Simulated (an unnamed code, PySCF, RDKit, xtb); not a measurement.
# Solving LiSiNHTe, step by step

Only the formula LiSiNHTe is given (odd number of electrons). Aim: find the structure of lowest free energy at 298.15 K, then its properties.

Plan: many cheap relaxations first (GFN2-xTB), then density-functional screening, relaxation at PBE0-D3(BJ)/def2-SVP, vibrations and a final energy. The numbers are computed, not measured.

6 further runs of the same task are left out: 6 set aside as unsound or not needed.

### 1 Possible bonding patterns

All bonding patterns within simple valence rules are listed by program: one Lewis structure each, at most two rings and one unusual centre or charged pair. O–O, O–halogen and N–halogen bonds and N–N–N chains are not drawn. That gives 69 candidates.

c004 [Si]#[N+][Li-][TeH]; c014 [Li-]1[Si@@H]2[N][Te+]12; c023 [LiH-]/[Si+]=N/[Te]; c024 [LiH-][Si+]1[N][Te]1; c030 [Li][N+](=[SiH])[Te-]; c045 [N]=[Si]1[Li-][TeH+]1; c051 [LiH-][N+]#[Si][Te]; c071 [Li][Si]=[TeH]#N; c111 [Li][Si](=[N])[TeH]; c115 [LiH-][N+]1=[Si][Te]1; c117 [Li][NH][Si]=[Te]; c122 [SiH]#[N+][Li-][Te]; c144 [Li-]1[N][SiH]=[Te+]1; c150 [NH][Si]1=[Te+][Li-]1; c209 [Li][Si]1N[Te]1; c211 [Li]/[Si]=N\[TeH]; c256 [Li-]1[NH+]=[Te]=[Si]1; c262 [Li-]1[N@@H+]2[Si]=[Te]12; c272 [N]=[Si+][Li-][TeH]; c290 [Li][SiH][Te]#N; c309 [Li][TeH]N=[Si]; c341 [Li]/[N]=[SiH]\[Te]; c361 [Li][N@]1[SiH][Te]1; c366 [Te][Si]1=[NH+][Li-]1; c370 [Li][Te]N=[SiH]; c382 [Li-]1[N+]2=[Te][Si@H]12; c385 [Li-]1[SiH]N=[Te+]1; c391 [Li][Te@@H]1N=[Si]1; c393 [Li][Te](=N)#[Si]; c398 [TeH][N+]1=[Si][Li-]1; c406 [Li]/[N]=[SiH]/[Te]; c416 [Li]/[N]=[Si]\[TeH]; c422 [Li-]1[N][Te][SiH+]1; c439 [Li-]1[N@@H+]2[Te][Si]12; c465 [Li][N@]1[Si]=[TeH]1; c486 [Li][Te][Si]=N; c509 [Li]/[Si]=[NH+]/[Te-]; c520 [Li]/[Si]=[NH+]\[Te-]; c521 [Li-]1[N@]2[SiH][Te+]12; c523 [Li][Si]1=N[TeH]1; and 29 more.

Candidates are built by distance geometry, with a force field where one applies, in up to four conformers (letters a to d). 6 starts with atoms placed at random are added, to find patterns that the rules miss.

### 2 First filter: tight binding

All 79 starts are relaxed the same way. One of them, c398a (enumerated, embedded by distance geometry and UFF), in full:

The input, start.xyz:

```xyz
5
c398a
Li    -1.701104     2.558346    -1.388410
N     -1.508442     0.691005    -0.817970
Si    -0.467357     1.131301    -1.983428
Te    -2.251875    -0.777463     0.407544
H     -1.069356    -0.337278     1.672057
```

Command:

```bash
$ xtb start.xyz --gfn 2 --opt --uhf 1
```

Log, cut to the lines that bear on the results:

```text
* xtb version 6.7.1
[...]
          :  # basis functions                  29          :
[...]
          :  # electrons                        17          :
[...]
          :  Hamiltonian                  GFN2-xTB          :
[...]
          :  net charge                          0          :
          :  unpaired electrons                  1          :
[...]
   *** convergence criteria satisfied after 22 iterations ***
[...]
   *** GEOMETRY OPTIMIZATION CONVERGED AFTER 23 ITERATIONS ***
[...]
   *** convergence criteria satisfied after 3 iterations ***
[...]
         ::                     SUMMARY                     ::
         :::::::::::::::::::::::::::::::::::::::::::::::::::::
         :: total energy              -8.464018267573 Eh    ::
         :: gradient norm              0.000637497302 Eh/a0 ::
         :: HOMO-LUMO gap              0.866312215706 eV    ::
         ::.................................................::
         :: SCC energy                -8.508471608287 Eh    ::
         :: -> isotropic ES            0.048187549626 Eh    ::
         :: -> anisotropic ES         -0.004182018622 Eh    ::
         :: -> anisotropic XC         -0.004473309354 Eh    ::
         :: -> dispersion             -0.004214225298 Eh    ::
         :: repulsion energy           0.044453340714 Eh    ::
         :: add. restraining           0.000000000000 Eh    ::
         :: total charge              -0.000000000004 e     ::
         :::::::::::::::::::::::::::::::::::::::::::::::::::::
[...]
         9        1.0000           -0.2246318              -6.1125 (HOMO)
        10                         -0.1927954              -5.2462 (LUMO)
[...]
     #   Z          covCN         q      C6AA      α(0)
     1   3          1.547     0.345    37.536    18.531
     2   7          2.359    -0.577    36.050     8.915
     3  14          1.866     0.294   189.109    29.225
     4  52          2.025     0.026   419.388    37.850
     5   1          0.945    -0.088     5.156     3.550
[...]
     #   Z sym  total        # sym  WBO       # sym  WBO       # sym  WBO
 ---------------------------------------------------------------------------
     1   3      1.060 --     3      0.673     2      0.362
     2   7      3.129 --     3      1.768     4      0.982     1      0.362
     3  14      2.580 --     2      1.768     1      0.673     4      0.134
     4  52      2.113 --     2      0.982     5      0.972     3      0.134
     5   1      0.992 --     4      0.972
 ---------------------------------------------------------------------------
[...]
molecular dipole:
                 x           y           z       tot (Debye)
 q only:        0.505       1.235      -1.150
   full:       -0.226       1.287      -0.749       3.829
molecular quadrupole (traceless):
[...]
          | TOTAL ENERGY               -8.464018267573 Eh   |
          | GRADIENT NORM               0.000637497302 Eh/α |
          | HOMO-LUMO GAP               0.866312215706 eV   |
           -------------------------------------------------
[...]
```

### 3 What the search left

78 of the 79 relaxations converged; 47 ended on a minimum already found. 31 distinct structures remain, the lowest 22 here:

```tsv
label	start	SMILES after	spin	energy (kcal/mol)	note
c725a	drawn and random	[Si][N]1[LiH][Te]1 ‡	doublet	0.0	bonds changed
c577a	drawn and random	[LiH]1[N]2[Si][Te]12 ‡	doublet	3.8	bonds changed
c115a	drawn	[LiH]1[N]2[Si][Te]12 ‡	doublet	4.3	bonds changed
c024a	drawn	[LiH]1[Si]2[N][Te]12 ‡	doublet	5.6	bonds changed
c262a	drawn and random	[Li]1[NH][Si][Te]1 ‡	doublet	6.1	bonds changed
c117a	drawn	[Li][NH][Si][Te] ‡	doublet	15.7	
c150a	drawn	[NH][Si]1[Li][Te]1 ‡	doublet	16.9	
c341a	drawn	[Li]1[N][SiH][Te]1 ‡	doublet	17.8	bonds changed
c486a	drawn	[NH][Si]1[Li][Te]1 ‡	doublet	18.2	bonds changed
c567a	drawn	[N][Si]1[LiH][Te]1 ‡	doublet	19.5	bonds changed
c051a	drawn	[LiH][N][Si][Te] ‡	doublet	23.3	
c921a	drawn	[Li]/[N]=[Si]/[TeH]	doublet	25.8	
c119	random and drawn	[Li]1[N][Si][TeH]1 ‡	doublet	27.0	
c520a	drawn	[Li]1[Si][NH][Te]1 ‡	doublet	27.8	bonds changed
c766a	drawn	[Li][Te]1[NH][Si]1 ‡	doublet	28.1	bonds changed
c004a	drawn	[Si][N][Li][TeH] ‡	doublet	28.2	
c635a	drawn	[Li]1[SiH][N][Te]1 ‡	doublet	29.2	bonds changed
c209b	drawn and random	[Li]1[Si][NH][Te]1 ‡	doublet	32.2	bonds changed
c914a	drawn	[NH][Si][Li][Te] ‡	doublet	32.8	
c272a	drawn	[N][Si][Li][TeH] ‡	doublet	33.1	
c847a	drawn	[Li]1[N]2[SiH][Te]12 ‡	doublet	33.7	bonds changed
c873a	drawn	[Li][N]([SiH])[Te] ‡	doublet	36.0
```

‡ marks the bonded skeleton alone, with all bonds drawn single: no Lewis structure was assigned that passes a check against the bond lengths.

GFN2-xTB has no spin polarisation, so it can't rank spin states and is rough for open shells.

### 4 Screening with a density functional

A choice of the minima (the low ones first, few conformers of a pattern, up to a cap) and the lowest that fell apart get a single point at r2SCAN-D4/def2-SVP on the tight-binding geometry, and one at HF/STO-3G for comparison. Within 30 kcal/mol but not screened, among others: c635a. The first, c725a:

The input, input.yaml:

```yaml
basis:
  gaussian: {orbitals: def2-SVP}
crystal:
  periodic: [false, false, false]
  atoms:
    - {symbol: Li, position_ang: [1.085618, -2.159506, -0.212708]}
    - {symbol: "N", position_ang: [-0.340734, -3.669677, 0.326874]}
    - {symbol: Si, position_ang: [-1.498654, -2.696424, -0.195985]}
    - {symbol: Te, position_ang: [1.277381, -4.611811, 0.873544]}
    - {symbol: H, position_ang: [1.361349, -0.859998, -0.753567]}
magnetization: {spin_polarized: true, initial_magnetization: 1}
hamiltonian: {xc: {name: r2SCAN}, dispersion: d4}
scf: {lower_state_search: "off"}
```

Command:

```bash
$ dft run input.yaml --threads 1 --pin off --max-ram 2610MiB --events-out events.jsonl --progress --plain --runs-dir runs
```

Log, cut to the lines that bear on the results:

```text
Warning: RAYON_NUM_THREADS=1 ignored (pool sized by the plan → 1); use --threads N
Functional definition: r2SCAN
  name "r2SCAN"
[...]
882 factors; their error is unknown
[...]
mean field -16876.84188773 eV, -620.2124998398 hartree, gradient 1.7e-6 eV, S^2 0.766264; 0 other end points of the search recorded, 0 dependent functions left out
reference -16876.84191136 eV, -620.2125007083 hartree; 25, 24 occupied and 47, 48 virtual orbitals, 882 factors
Total energy: -16876.87370388 eV, -620.2136690618 hartree
Checks for a lower state left out: stability, starts, cluster_reference, orbital_swaps, neighbouring_geometries, increment
```

It took 9.3 s on 1 thread of Arm Neoverse V1, shared host.

Relative energies in kcal/mol, each column from its lowest structure that stays in one piece:

```tsv
label	SMILES	spin	GFN2-xTB	HF/STO-3G	r2SCAN-D4/def2-SVP
c262a	[Li]1[NH][Si][Te]1 ‡	doublet	6.1	0.0	0.0
c117a	[Li][NH][Si][Te] ‡	doublet	15.7	39.1	14.2
c150a	[NH][Si]1[Li][Te]1 ‡	doublet	16.9	30.0	28.6
c486a	[NH][Si]1[Li][Te]1 ‡	doublet	18.2	43.7	32.2
c341a	[Li]1[N][SiH][Te]1 ‡	doublet	17.8	19.5	35.3
c766a	[Li][Te]1[NH][Si]1 ‡	doublet	28.1	26.0	39.6
c921a	[Li]/[N]=[Si]/[TeH]	doublet	25.8	57.8	45.4
c119	[Li]1[N][Si][TeH]1 ‡	doublet	27.0	27.4	46.6
c520a	[Li]1[Si][NH][Te]1 ‡	doublet	27.8	20.3	46.8
c004a	[Si][N][Li][TeH] ‡	doublet	28.2	41.8	55.1
c725a	[Si][N]1[LiH][Te]1 ‡	doublet	0.0	54.2	89.1
c051a	[LiH][N][Si][Te] ‡	doublet	23.3	90.9	89.3
c115a	[LiH]1[N]2[Si][Te]12 ‡	doublet	4.3	65.6	97.2
c577a	[LiH]1[N]2[Si][Te]12 ‡	doublet	3.8	70.6	104.1
c024a	[LiH]1[Si]2[N][Te]12 ‡	doublet	5.6	80.6	110.3
c567a	[N][Si]1[LiH][Te]1 ‡	doublet	19.5	101.0	122.9
```

‡ marks the bonded skeleton alone, with all bonds drawn single: no Lewis structure was assigned that passes a check against the bond lengths.

Measured from c262a, GFN2-xTB misplaces c024a by 111 kcal/mol against r2SCAN-D4/def2-SVP, so minima dropped on its energies alone could hide the lowest isomer.

### 5 Refinement at PBE0-D3(BJ)/def2-SVP

3 candidates are relaxed at PBE0-D3(BJ)/def2-SVP (chosen among the lowest in one piece). The first, c262a:

The input, input.yaml:

```yaml
crystal:
  periodic: [false, false, false]
  atoms:
    - {symbol: Li, position_ang: [-0.050110, 0.087948, -0.842486]}
    - {symbol: N, position_ang: [-1.275436, 1.563700, -0.645958]}
    - {symbol: Si, position_ang: [-2.546676, 0.728331, -0.002051]}
    - {symbol: Te, position_ang: [-1.801777, -1.628858, 0.159298]}
    - {symbol: H, position_ang: [-1.338239, 2.557173, -0.802346]}
basis:
  gaussian:
    orbitals: def2-SVP
magnetization:
  spin_polarized: true
  initial_magnetization: 1
hamiltonian:
  xc: pbe0
  dispersion: d3bj
relax:
  f_tol: 0.003
```

Command:

```bash
$ dft run input.yaml --threads 1 --pin off --max-ram 2610MiB --events-out events.jsonl --progress --plain --runs-dir runs
```

Log, cut to the lines that bear on the results:

```text
Warning: RAYON_NUM_THREADS=1 ignored (pool sized by the plan → 1); use --threads N
[...]
Functional definition: PBE0
  name "PBE0"
[...]
903 factors; integrals over basis functions are off by at most 3.3e-4 eV
[...]
mean field -16874.16626417 eV, -620.1141724876 hartree, gradient 3.7e-5 eV, S^2 0.757930; 2 other end points of the search recorded, 0 dependent functions left out
[...]
reference -16874.16630071 eV, -620.1141738305 hartree; 25, 24 occupied and 47, 48 virtual orbitals, 903 factors
relax step   1: F+E_penalty+E_count = -16874.32005965 eV  Δ(F+E_penalty+E_count) = +0.000e0 eV  max|allowed force component| = 7.908e-1 eV/Å  Δτ_max = 0.0000 Å  (58 SCF iters, accepted)
[...]
relax step   3: F+E_penalty+E_count = -16874.40665224 eV  Δ(F+E_penalty+E_count) = -8.461e-2 eV  max|allowed force component| = 1.983e-1 eV/Å  Δτ_max = 0.1237 Å  (37 SCF iters, accepted)
[...]
903 factors; integrals over basis functions are off by at most 3.1e-4 eV
[...]
mean field -16874.25672565 eV, -620.1174968857 hartree, gradient 2.7e-5 eV, S^2 0.756968; 3 other end points of the search recorded, 0 dependent functions left out
[...]
reference -16874.25676370 eV, -620.1174982839 hartree; 25, 24 occupied and 47, 48 virtual orbitals, 903 factors
Total energy: -16874.40955115 eV, -620.1231131190 hartree
Atom 0 at    -0.085830     0.139863    -0.836538 Å, force     0.000061     0.000140    -0.000074 eV/Å
Atom 1 at    -1.250511     1.588290    -0.658796 Å, force     0.001172     0.002522    -0.000959 eV/Å
Atom 2 at    -2.465092     0.661973    -0.017076 Å, force    -0.001450    -0.001078     0.000710 eV/Å
Atom 3 at    -1.861397    -1.670926     0.187006 Å, force    -0.000026     0.000087     0.000039 eV/Å
Atom 4 at    -1.349408     2.589094    -0.808139 Å, force     0.000243    -0.001671     0.000284 eV/Å
Dipole moment:     0.668349     0.499347    -0.351159 e Å
```

Run time: 60 s. Hardware: 1 thread of Arm Neoverse V1, shared host.

Energy change by step (eV): 0.0000, -0.0020, -0.0866, -0.0886, -0.0894, -0.0892, -0.0894, -0.0895, -0.0895.

After the run. Bond lengths: Li1–N2 1.867 Å, N2–Si3 1.657 Å, Li1–Te4 2.735 Å, Si3–Te4 2.418 Å, N2–H5 1.017 Å. Angles: Li1–N2–Si3 93.5°, N2–Li1–Te4 94.2°, N2–Si3–Te4 112.9°, Li1–Te4–Si3 59.5°, Li1–N2–H5 144.1°, Si3–N2–H5 122.4°.

### 6 Ranking at PBE0-D3(BJ)/def2-SVP

```tsv
label	spin	r2SCAN-D4/def2-SVP (kcal/mol)	PBE0-D3(BJ)/def2-SVP, relaxed (kcal/mol)	time
c262a	doublet	0.0	0.0	60 s
c117a	doublet	14.2	16.0	91 s
c150a	doublet	28.6	29.2	63 s
```

c262a: Bond lengths: Li1–N2 1.867 Å, N2–Si3 1.657 Å, Li1–Te4 2.735 Å, Si3–Te4 2.418 Å, N2–H5 1.017 Å. Angles: Li1–N2–Si3 93.5°, N2–Li1–Te4 94.2°, N2–Si3–Te4 112.9°, Li1–Te4–Si3 59.5°, Li1–N2–H5 144.1°, Si3–N2–H5 122.4°.

c117a: Bond lengths: Li1–N2 1.785 Å, N2–Si3 1.674 Å, Si3–Te4 2.351 Å, N2–H5 1.021 Å. Angles: Li1–N2–Si3 103.8°, N2–Si3–Te4 133.8°, Li1–N2–H5 139.1°, Si3–N2–H5 117.2°.

c150a: Bond lengths: N2–Si3 1.598 Å, Li1–Te4 2.547 Å, Si3–Te4 2.447 Å, N2–H5 1.012 Å. Angles: N2–Si3–Te4 128.0°, Li1–Te4–Si3 63.5°, Si3–N2–H5 137.7°.

### 7 Harmonic analysis of the finalists

The lowest few in one piece go on as finalists. Harmonic vibrations at PBE0-D3(BJ)/def2-SVP test each finalist and give the zero-point energy and the thermal terms. The first, c262a:

The input, input.yaml:

```yaml
crystal:
  periodic: [false, false, false]
  atoms:
    - symbol: Li
      position_ang: [-0.085830, 0.139863, -0.836538]
    - symbol: "N"
      position_ang: [-1.250511, 1.588290, -0.658796]
    - symbol: Si
      position_ang: [-2.465092, 0.661973, -0.017076]
    - symbol: Te
      position_ang: [-1.861397, -1.670926, 0.187006]
    - symbol: H
      position_ang: [-1.349408, 2.589094, -0.808139]
basis:
  gaussian: {orbitals: def2-SVP}
magnetization: {spin_polarized: true, initial_magnetization: 1}
hamiltonian: {xc: pbe0, dispersion: d3bj}
phonons: {}
scf: {lower_state_search: "off"}
```

Command:

```bash
$ dft run input.yaml --threads 1 --pin off --max-ram 2610MiB --events-out events.jsonl --progress --plain --runs-dir runs
```

Log, cut to the lines that bear on the results:

```text
Warning: RAYON_NUM_THREADS=1 ignored (pool sized by the plan → 1); use --threads N
[... 2 set-up lines as earlier in the session ...]
[...]
904 factors; integrals over basis functions are off by at most 3.1e-4 eV
[...]
mean field -16874.25672166 eV, -620.1174967391 hartree, gradient 4.0e-6 eV, S^2 0.756968; 0 other end points of the search recorded, 0 dependent functions left out
[...]
reference -16874.25675971 eV, -620.1174981373 hartree; 25, 24 occupied and 47, 48 virtual orbitals, 904 factors
[...]
904 factors; integrals over basis functions are off by at most 3.1e-4 eV
mean field -16874.25670965 eV, -620.1174962978 hartree, gradient 2.2e-6 eV, S^2 0.756965; 0 other end points of the search recorded, 0 dependent functions left out
[...]
reference -16874.25674773 eV, -620.1174976969 hartree; 25, 24 occupied and 47, 48 virtual orbitals, 904 factors
[...]
904 factors; integrals over basis functions are off by at most 3.1e-4 eV
[...]
mean field -16874.25671670 eV, -620.1174965568 hartree, gradient 1.5e-6 eV, S^2 0.756967; 0 other end points of the search recorded, 0 dependent functions left out
[...]
reference -16874.25675475 eV, -620.1174979550 hartree; 25, 24 occupied and 47, 48 virtual orbitals, 904 factors
Total energy: -16874.40954715 eV, -620.1231129722 hartree
Atom 0 at    -0.085830     0.139863    -0.836538 Å, force     0.000005     0.000168    -0.000058 eV/Å
Atom 1 at    -1.250511     1.588290    -0.658796 Å, force     0.001296     0.002483    -0.000999 eV/Å
Atom 2 at    -2.465092     0.661973    -0.017076 Å, force    -0.001553    -0.001123     0.000758 eV/Å
Atom 3 at    -1.861397    -1.670926     0.187006 Å, force     0.000009     0.000127     0.000018 eV/Å
Atom 4 at    -1.349408     2.589094    -0.808139 Å, force     0.000243    -0.001655     0.000281 eV/Å
Dipole moment:     0.668350     0.499348    -0.351159 e Å
Vibrations: 182.45 242.33 320.47 412.56 511.29 609.35 790.18 982.36 3638.04 cm⁻¹, zero-point energy 0.476659 eV
Checks for a lower state left out: stability, starts, cluster_reference, orbital_swaps, neighbouring_geometries, increment
```

It took 1.7 min on 1 thread of Arm Neoverse V1, shared host.

### 8 Thermal terms of the finalists

At 298.15 K and 1 atm, ideal gas, rigid rotor and harmonic oscillator:

```tsv
label	SMILES	spin	point group	lowest mode (cm⁻¹)	zero-point (kcal/mol)	G − E (kcal/mol)
c262a	[Li]1[NH][Si][Te]1 ‡	doublet	Cs	182	11.0	-8.2
c117a	[Li][NH][Si][Te] ‡	doublet	Cs	84	10.6	-9.4
c150a	[NH][Si]1[Li][Te]1 ‡	doublet	Cs	104	9.8	-10.2
```

‡ marks the bonded skeleton alone, with all bonds drawn single: no Lewis structure was assigned that passes a check against the bond lengths.

### 9 Last filter: a higher level

Single points at CCSD(T)/def2-SVP + MP2/def2-TZVPP - MP2/def2-SVP on the refined geometries decide the order.

c262a, CCSD(T)/def2-SVP:

The input, input.yaml:

```yaml
basis:
  gaussian: {orbitals: def2-SVP}
crystal:
  periodic: [false, false, false]
  atoms:
    - {symbol: Li, position_ang: [-0.085830, 0.139863, -0.836538]}
    - {symbol: "N", position_ang: [-1.250511, 1.588290, -0.658796]}
    - {symbol: Si, position_ang: [-2.465092, 0.661973, -0.017076]}
    - {symbol: Te, position_ang: [-1.861397, -1.670926, 0.187006]}
    - {symbol: H, position_ang: [-1.349408, 2.589094, -0.808139]}
magnetization: {spin_polarized: true, initial_magnetization: 1}
correlation: {method: ccsd_t, frozen_orbitals: {H: 0, "N": 1, Si: 5, Te: 4, Li: 0}}
scf: {omitted_lower_state_checks: [cluster_reference]}
```

Command:

```bash
$ dft run input.yaml --threads 1 --pin off --max-ram 2610MiB --events-out events.jsonl --progress --plain --runs-dir runs
```

Log, cut to the lines that bear on the results:

```text
Warning: RAYON_NUM_THREADS=1 ignored (pool sized by the plan → 1); use --threads N
Functional definition: HF
  name "HF"
[...]
823 factors; integrals over basis functions are off by at most 7.4e-4 eV
[...]
mean field -16825.66705481 eV, -618.3318594174 hartree, gradient 1.8e-6 eV, S^2 0.778319; 4 other end points of the search recorded, 0 dependent functions left out
10 core orbitals not correlated: weight in the atoms' cores, before any rotation towards them, 1.000 or more for the frozen orbitals, at most 0.000 for the correlated occupied ones
reference -16825.66705481 eV, -618.3318594174 hartree; 15, 14 occupied and 47, 48 virtual orbitals, 823 factors
second order -9.99082112 eV of doubles, -0.00000000 eV of singles
cycle   1  -10.10419811 eV  change   -1.1e-1 eV  update   1.1e-1
[...]
cycle  13  -10.54673518 eV  change   -1.8e-5 eV  update   2.5e-5
perturbative correction -0.44282103 eV, -0.0162733726 hartree
Total energy: -16836.65661101 eV, -618.7357181589 hartree
Checks for a lower state left out: cluster_reference
```

Wall time 17 s (1 thread of Arm Neoverse V1, shared host).

### 10 c262a at MP2/def2-TZVPP

The input, input.yaml:

```yaml
crystal:
  periodic: [false, false, false]
  atoms:
    - symbol: Li
      position_ang: [-0.085830, 0.139863, -0.836538]
    - symbol: "N"
      position_ang: [-1.250511, 1.588290, -0.658796]
    - symbol: Si
      position_ang: [-2.465092, 0.661973, -0.017076]
    - symbol: Te
      position_ang: [-1.861397, -1.670926, 0.187006]
    - symbol: H
      position_ang: [-1.349408, 2.589094, -0.808139]
basis:
  gaussian: {orbitals: def2-TZVPP}
magnetization: {spin_polarized: true, initial_magnetization: 1}
correlation: {method: mp2, frozen_orbitals: {H: 0, "N": 1, Si: 5, Te: 4, Li: 0}}
```

Command:

```bash
$ dft run input.yaml --threads 1 --pin off --max-ram 2610MiB --events-out events.jsonl --progress --plain --runs-dir runs
```

Log, cut to the lines that bear on the results:

```text
Warning: RAYON_NUM_THREADS=1 ignored (pool sized by the plan → 1); use --threads N
[... 2 set-up lines as earlier in the session ...]
[...]
1152 factors; integrals over basis functions are off by at most 7.0e-4 eV
[...]
mean field -16830.80270570 eV, -618.5205911066 hartree, gradient 2.5e-6 eV, S^2 0.782454; 2 other end points of the search recorded, 0 dependent functions left out
10 core orbitals not correlated: weight in the atoms' cores, before any rotation towards them, 1.000 or more for the frozen orbitals, at most 0.000 for the correlated occupied ones
reference -16830.80270570 eV, -618.5205911066 hartree; 15, 14 occupied and 131, 132 virtual orbitals, 1152 factors
second order -21.86348296 eV of doubles, -0.00000000 eV of singles
Total energy: -16852.66618866 eV, -619.3240592859 hartree
```

Wall time 14 s (1 thread of Arm Neoverse V1, shared host).

[end of part 1 of 2]
